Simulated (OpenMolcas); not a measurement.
# C6H12O3 (propylene glycol methyl ether acetate (PGMEA)), step by step

We compute a single-point energy (HF/ANO-RCC-MB), then the energy (CASSCF(2,2)/ANO-RCC-VDZ), then the energy along one coordinate (CASPT2(2,2)/ANO-RCC-VDZ), then an energy scan (SC-NEVPT2(2,2)/ANO-RCC-VDZ), then an energy scan (MC-PDFT[tPBE](2,2)/ANO-RCC-VDZ) of C6H12O3 (propylene glycol methyl ether acetate (PGMEA)). 

Program for the calculation: OpenMolcas 26.06.

**1. The structure to begin with**

C6H12O3: 21 atoms, total charge 0, spin state singlet. As SMILES, `COCC(C)OC(C)=O`. The shape is that of a PBE0-D4/def2-TZVP optimisation. This is one conformer, not always the lowest.

Some bond lengths: C1–O2 1.400 Å, O2–C3 1.399 Å, C3–C4 1.514 Å, C4–C5 1.509 Å, C4–O6 1.437 Å, O6–C7 1.342 Å, C7–C8 1.498 Å, C7–O9 1.201 Å, C1–H10 1.099 Å, C1–H11 1.090 Å, C1–H12 1.099 Å, C3–H13 1.100 Å, C3–H14 1.102 Å, C4–H15 1.092 Å, C5–H16 1.093 Å, C5–H17 1.090 Å. Some angles: C1–O2–C3 112.5°, O2–C3–C4 108.2°, C3–C4–C5 113.2°, C3–C4–O6 104.7°, C5–C4–O6 110.5°, C4–O6–C7 117.0°, O6–C7–C8 110.8°, O6–C7–O9 124.0°, C8–C7–O9 125.3°, O2–C1–H10 111.5°.

**2. A single-point energy at HF/ANO-RCC-MB (DKH2) (run 1)**

input.xyz reads:

```xyz
21

C     -1.731170    -2.453470     1.833700
O     -1.292600    -1.858810     0.644060
C     -0.538080    -0.702370     0.870560
C     -0.112060    -0.144300    -0.471040
C      0.788760    -1.076400    -1.244270
O      0.576860     1.076600    -0.156840
C      0.576270     2.034290    -1.096230
C      1.355220     3.228900    -0.637360
O      0.025320     1.932110    -2.158440
H     -2.373140    -1.773390     2.410520
H     -2.305490    -3.340330     1.566020
H     -0.885950    -2.753300     2.468620
H     -1.128830     0.053340     1.409380
H      0.351420    -0.927220     1.480500
H     -0.997260     0.099130    -1.062890
H      1.705990    -1.271800    -0.682690
H      1.046680    -0.644460    -2.211580
H      0.274880    -2.024110    -1.409690
H      0.987950     3.569860     0.331850
H      1.271230     4.023090    -1.374780
H      2.404030     2.952640    -0.509400
```

step1.input reads:

```
&GATEWAY
 COORD=input.xyz
 BASIS=ANO-RCC-MB
 GROUP=NoSym

&SEWARD

&SCF
 PRORBITALS=0

&LOCALISATION
 OCCUPIED
 FREEZE
 PIPEK-MEZEY

&LOCALISATION
 FILEORB=$Project.LocOrb
 VIRTUAL
 PIPEK-MEZEY
```

Launch:

```console
export MOLCAS_MEM=1860
pymolcas step1.input > step1.log
```

The program printed:

```text
--- Start Module: gateway ---
[...]
--- Stop Module: gateway /rc=_RC_ALL_IS_WELL_ ---
[...]
      Basis functions           57
[...]
       Convergence after  12 Iterations
[...]
::    Total SCF energy                               -458.5015319699
[...]
      Total spin, S                                     0.0000000000
[...]
      Total electronic charge=   72.000000
      Total            charge=   -0.000000
[...]
      Dipole Moment (debye):
      Origin of the operator (angstrom)=   -0.0501    0.2043   -0.2516
                   X=  8.5220E-01               Y= -2.7005E-02               Z=  2.9742E+00           Total=  3.0940E+00
      Quadrupole Moment (debye*angstrom):
[...]
--- Start Module: localisation ---
[...]
--- Stop Module: localisation /rc=_RC_ALL_IS_WELL_ ---
--- Start Module: localisation ---
[...]
--- Stop Module: localisation /rc=_RC_ALL_IS_WELL_ ---
[...]
```

Wall time 38 s (1 thread of AMD EPYC 7R43 (Zen 3), shared host); peak memory 0.41 GiB.

**3. The energy at CASSCF(2,2)/ANO-RCC-VDZ (DKH2, RICD fitting) (run 2)**

input.xyz is that of step 2.

step2.input reads:

```
>>> EXPORT MOLCAS_PRINT=2

&GATEWAY
  Coord=input.xyz
  Basis=ANO-RCC-MB
  Group=NoSym

&SEWARD

&RASSCF
  FileOrb=$CurrDir/step1.LocOrb
  Alter=2
  1 33 36
  1 37 39
  Spin=1
  Nactel=2 0 0
  Inactive=35
  Ras2=2
  OrbListing=Nothing
>>> COPY $Project.RunFile RUNFIL1
>>> COPY $Project.RasOrb INPORB

&GATEWAY
  Coord=input.xyz
  Basis=ANO-RCC-VDZ
  Group=NoSym
  RICD

&SEWARD
>>> COPY $Project.RunFile RUNFIL2

&EXPBAS

&RASSCF
  FileOrb=$Project.ExpOrb
  Spin=1
  Nactel=2 0 0
  Inactive=35
  Ras2=2
  OrbListing=Nothing
```

Launch:

```console
export MOLCAS_MEM=1860
pymolcas step2.input > step2.log
```

The program printed:

```text
--- Start Module: gateway ---
[...]
      Basis functions           57
[...]
      Number of active orbitals                  2
[...]
      Spin quantum number                      0.0
[...]
      Active orbitals                            2
[...]
      Number of CSFs                             3
[...]
      Number of root(s) required                 1
[...]
      Convergence after 11 iterations
[...]
      printout of CI-coefficients larger than  0.05 for root  1
      energy=    -458.519964
      conf/sym  11     Coeff  Weight
             1  20   0.99447 0.98897
             3  02  -0.10504 0.01103
      Natural orbitals and occupation numbers for root  1
      sym 1:   1.977934   0.022066
      ************************************************************************************************************************
      *                                                    Final results                                                     *
[...]
::    RASSCF root number  1 Total energy:   -458.51996405
[...]
      Basis functions          105
[...]
      Convergence after 13 iterations
[...]
      Natural orbitals and occupation numbers for root  1
      sym 1:   1.977665   0.022335
      ************************************************************************************************************************
      *                                                    Final results                                                     *
[...]
::    RASSCF root number  1 Total energy:   -458.95409066
[...]
      Total electronic charge=   72.000000
      Total            charge=   -0.000000
[...]
      Dipole Moment (debye):
      Origin of the operator (angstrom)=   -0.0501    0.2043   -0.2516
                   X=  1.1063E+00               Y= -2.1889E-02               Z=  3.4642E+00           Total=  3.6366E+00
      Quadrupole Moment (debye*angstrom):
[...]
```

Wall time 39 s (1 thread of AMD EPYC 7R43 (Zen 3), shared host); peak memory 0.41 GiB.

**4. An energy scan at CASPT2(2,2)/ANO-RCC-VDZ (DKH2, RICD fitting, ipea shift 0.25 Eh, pt2 variant SS) (run 3)**

step3.input reads:

```
* C6H12O3 CASPT2
>>> COPY $CurrDir/step2.RasOrb $Project.RasOrb
>>> ForEach K in (1, 2, 3, 4, 5, 6, 7, 8, 9)

&gateway
  coord = $CurrDir/point$K.xyz
  basis = ANO-RCC-VDZ
  group = NoSym
  ricd

&seward

&rasscf
  fileorb = $Project.RasOrb
  spin = 1
  nactel = 2 0 0
  inactive = 35
  ras2 = 2
  orblisting = Nothing

&caspt2
  imaginary = 0.2
  frozen = 9
>>> EndDo
```

Launch:

```console
export MOLCAS_MEM=1860
pymolcas step3.input > step3.log
```

The program printed:

```text
[...]
      Basis functions          105
[...]
      Number of active orbitals                  2
[...]
      Spin quantum number                      0.0
[...]
      Active orbitals                            2
[...]
      Number of CSFs                             3
[...]
      Number of root(s) required                 1
[...]
      Convergence after 12 iterations
[...]
      printout of CI-coefficients larger than  0.05 for root  1
      energy=    -458.923265
      conf/sym  11     Coeff  Weight
             1  20   0.99677 0.99355
             3  02  -0.08032 0.00645
      Natural orbitals and occupation numbers for root  1
      sym 1:   1.987097   0.012903
      ************************************************************************************************************************
      *                                                    Final results                                                     *
[...]
::    RASSCF root number  1 Total energy:   -458.92326546
[...]
::    CASPT2 Root  1     Total energy:   -459.80011733
[...]
      Convergence after 13 iterations
[...]
      Natural orbitals and occupation numbers for root  1
      sym 1:   1.977701   0.022299
      ************************************************************************************************************************
      *                                                    Final results                                                     *
[...]
      Convergence after 14 iterations
[...]
      Convergence after 13 iterations
[...]
      Convergence after 11 iterations
[...]
::    RASSCF root number  1 Total energy:   -458.84462261
[...]
::    CASPT2 Root  1     Total energy:   -459.69925826
[...]
      Convergence after 10 iterations
[...]
::    RASSCF root number  1 Total energy:   -458.84379562
[...]
      Reference weight:           0.76283
[...]
::    CASPT2 Root  1     Total energy:   -459.69663063
[...]
```

Run time: 2.5 min. Hardware: 1 thread of AMD EPYC 7R43 (Zen 3), shared host; peak memory 0.079 GiB.

The scan, from its lowest point:

```
O2–C1 (Å)  energy (kJ/mol)
    1.260             83.7
    1.400              0.1
    1.540              0.0
    1.751             63.2
    2.031            169.9
    2.381            269.9
    2.801            326.5
    3.361            348.5
    4.201            355.4
```

**5. An energy scan at SC-NEVPT2(2,2)/ANO-RCC-VDZ (DKH2, RICD fitting, pt2 variant SC-NEVPT2) (run 4)**

step4.inp reads:

```
* C6H12O3 NEVPT2
>>> COPY $CurrDir/step2.RasOrb $Project.RasOrb
>>> ForEach K in (1, 2, 3, 4, 5, 6, 7, 8, 9)

&GATEWAY
 COORD=$CurrDir/point$K.xyz
 BASIS=ANO-RCC-VDZ
 GROUP=NoSym
 RICD

&SEWARD

&RASSCF
 FILEORB=$Project.RasOrb
 SPIN=1
 NACTEL=2 0 0
 INACTIVE=35
 RAS2=2
 ORBLISTING=Nothing

&CASPT2
 SC-NEVPT2
 FROZEN=9
>>> EndDo
```

Launch:

```console
export MOLCAS_MEM=1860
pymolcas step4.inp > step4.log
```

The program printed:

```text
--- Start Module: gateway ---
[...]
      Basis functions          105
[...]
      Number of active orbitals                  2
[...]
      Spin quantum number                      0.0
[...]
      Active orbitals                            2
[...]
      Number of CSFs                             3
[...]
      Number of root(s) required                 1
[...]
      Convergence after 12 iterations
[...]
      printout of CI-coefficients larger than  0.05 for root  1
      energy=    -458.923265
      conf/sym  11     Coeff  Weight
             1  20   0.99677 0.99355
             3  02  -0.08032 0.00645
      Natural orbitals and occupation numbers for root  1
      sym 1:   1.987097   0.012903
      ************************************************************************************************************************
      *                                                    Final results                                                     *
[...]
::    RASSCF root number  1 Total energy:   -458.92326546
[...]
::    SC-NEVPT2 Root  1     Total energy:   -459.80156762
[...]
      Convergence after 13 iterations
[...]
      Natural orbitals and occupation numbers for root  1
      sym 1:   1.977701   0.022299
      ************************************************************************************************************************
      *                                                    Final results                                                     *
[...]
      Convergence after 14 iterations
[...]
      Convergence after 13 iterations
[...]
      Convergence after 11 iterations
[...]
::    RASSCF root number  1 Total energy:   -458.84462261
[...]
::    SC-NEVPT2 Root  1     Total energy:   -459.69501650
[...]
      Convergence after 10 iterations
[...]
::    RASSCF root number  1 Total energy:   -458.84379562
[...]
::    SC-NEVPT2 Root  1     Total energy:   -459.69268461
[...]
```

It took 2.2 min on 1 thread of AMD EPYC 7R43 (Zen 3), shared host; peak memory 0.079 GiB.

The scan, from its lowest point:

```
O2–C1 (Å)  energy (kJ/mol)
    1.260             88.7
    1.400              2.0
    1.540              0.0
    1.751             64.4
    2.031            178.8
    2.381            288.3
    2.801            347.2
    3.361            368.5
    4.201            374.6
```

**6. An energy scan at MC-PDFT[tPBE](2,2)/ANO-RCC-VDZ (DKH2, RICD fitting) (run 5)**

step5.inp reads:

```
* C6H12O3 MC-PDFT
>>> COPY $CurrDir/step2.RasOrb $Project.RasOrb
>>> ForEach K in (1, 2, 3, 4, 5, 6, 7, 8, 9)
&GATEWAY
COORD = $CurrDir/point$K.xyz
BASIS = ANO-RCC-VDZ
GROUP = NoSym
RICD
&SEWARD
&RASSCF
FILEORB = $Project.RasOrb
SPIN = 1
NACTEL = 2 0 0
INACTIVE = 35
RAS2 = 2
ORBLISTING = Nothing
&MCPDFT
KSDFT = T:PBE
>>> EndDo
```

Launch:

```console
export MOLCAS_MEM=1860
pymolcas step5.inp > step5.log
```

The program printed:

```text
--- Start Module: gateway ---
[...]
      Basis functions          105
[...]
      Number of active orbitals                  2
[...]
      Spin quantum number                      0.0
[...]
      Active orbitals                            2
[...]
      Number of CSFs                             3
[...]
      Number of root(s) required                 1
[...]
      Convergence after 12 iterations
[...]
      printout of CI-coefficients larger than  0.05 for root  1
      energy=    -458.923265
      conf/sym  11     Coeff  Weight
             1  20   0.99677 0.99355
             3  02  -0.08032 0.00645
      Natural orbitals and occupation numbers for root  1
      sym 1:   1.987097   0.012903
      ************************************************************************************************************************
      *                                                    Final results                                                     *
[...]
::    RASSCF root number  1 Total energy:   -458.92326546
[...]
::    MCPDFT root number  1 Total energy:   -461.14973079
[...]
      Convergence after 13 iterations
[...]
      Natural orbitals and occupation numbers for root  1
      sym 1:   1.977701   0.022299
      ************************************************************************************************************************
      *                                                    Final results                                                     *
[...]
      Convergence after 14 iterations
[...]
      Convergence after 13 iterations
[...]
      Convergence after 11 iterations
[...]
::    RASSCF root number  1 Total energy:   -458.84462261
[...]
::    MCPDFT root number  1 Total energy:   -461.02245515
[...]
      Convergence after 10 iterations
[...]
::    RASSCF root number  1 Total energy:   -458.84379562
[...]
::    MCPDFT root number  1 Total energy:   -461.02096728
[...]
```

Run time: 3 min. Hardware: 1 thread of AMD EPYC 7R43 (Zen 3), shared host; peak memory 0.079 GiB.

The scan, from its lowest point:

```
O2–C1 (Å)  energy (kJ/mol)
    1.260             71.6
    1.400              0.0
    1.540              8.6
    1.751             81.8
    2.031            201.1
    2.381            318.0
    2.801            383.8
    3.361            405.7
    4.201            409.6
```

**7. Summary of results**

| quantity | value |
| --- | --- |
| run 1, HF/ANO-RCC-MB: total energy | -458.50153 Eh |
| run 1, HF/ANO-RCC-MB: dipole moment | 3.09 D |
| run 1, HF/ANO-RCC-MB: HOMO energy | -12.48 eV |
| run 1, HF/ANO-RCC-MB: LUMO energy | 4.35 eV |
| run 1, HF/ANO-RCC-MB: HOMO–LUMO gap | 16.83 eV |
| run 2, CASSCF(2,2)/ANO-RCC-VDZ: total energy | -458.95409 Eh |
| run 2, CASSCF(2,2)/ANO-RCC-VDZ: dipole moment (CASSCF density) | 3.64 D |
| run 3, CASPT2(2,2)/ANO-RCC-VDZ: lowest energy of the scan | -459.83200 Eh |
| run 4, SC-NEVPT2(2,2)/ANO-RCC-VDZ: lowest energy of the scan | -459.83537 Eh |
| run 5, MC-PDFT[tPBE](2,2)/ANO-RCC-VDZ: lowest energy of the scan | -461.17698 Eh |

In words: Mulliken charges (run 2, CASSCF(2,2)/ANO-RCC-VDZ) run from -0.54 on O6 to +0.64 on C7; they depend strongly on the basis.
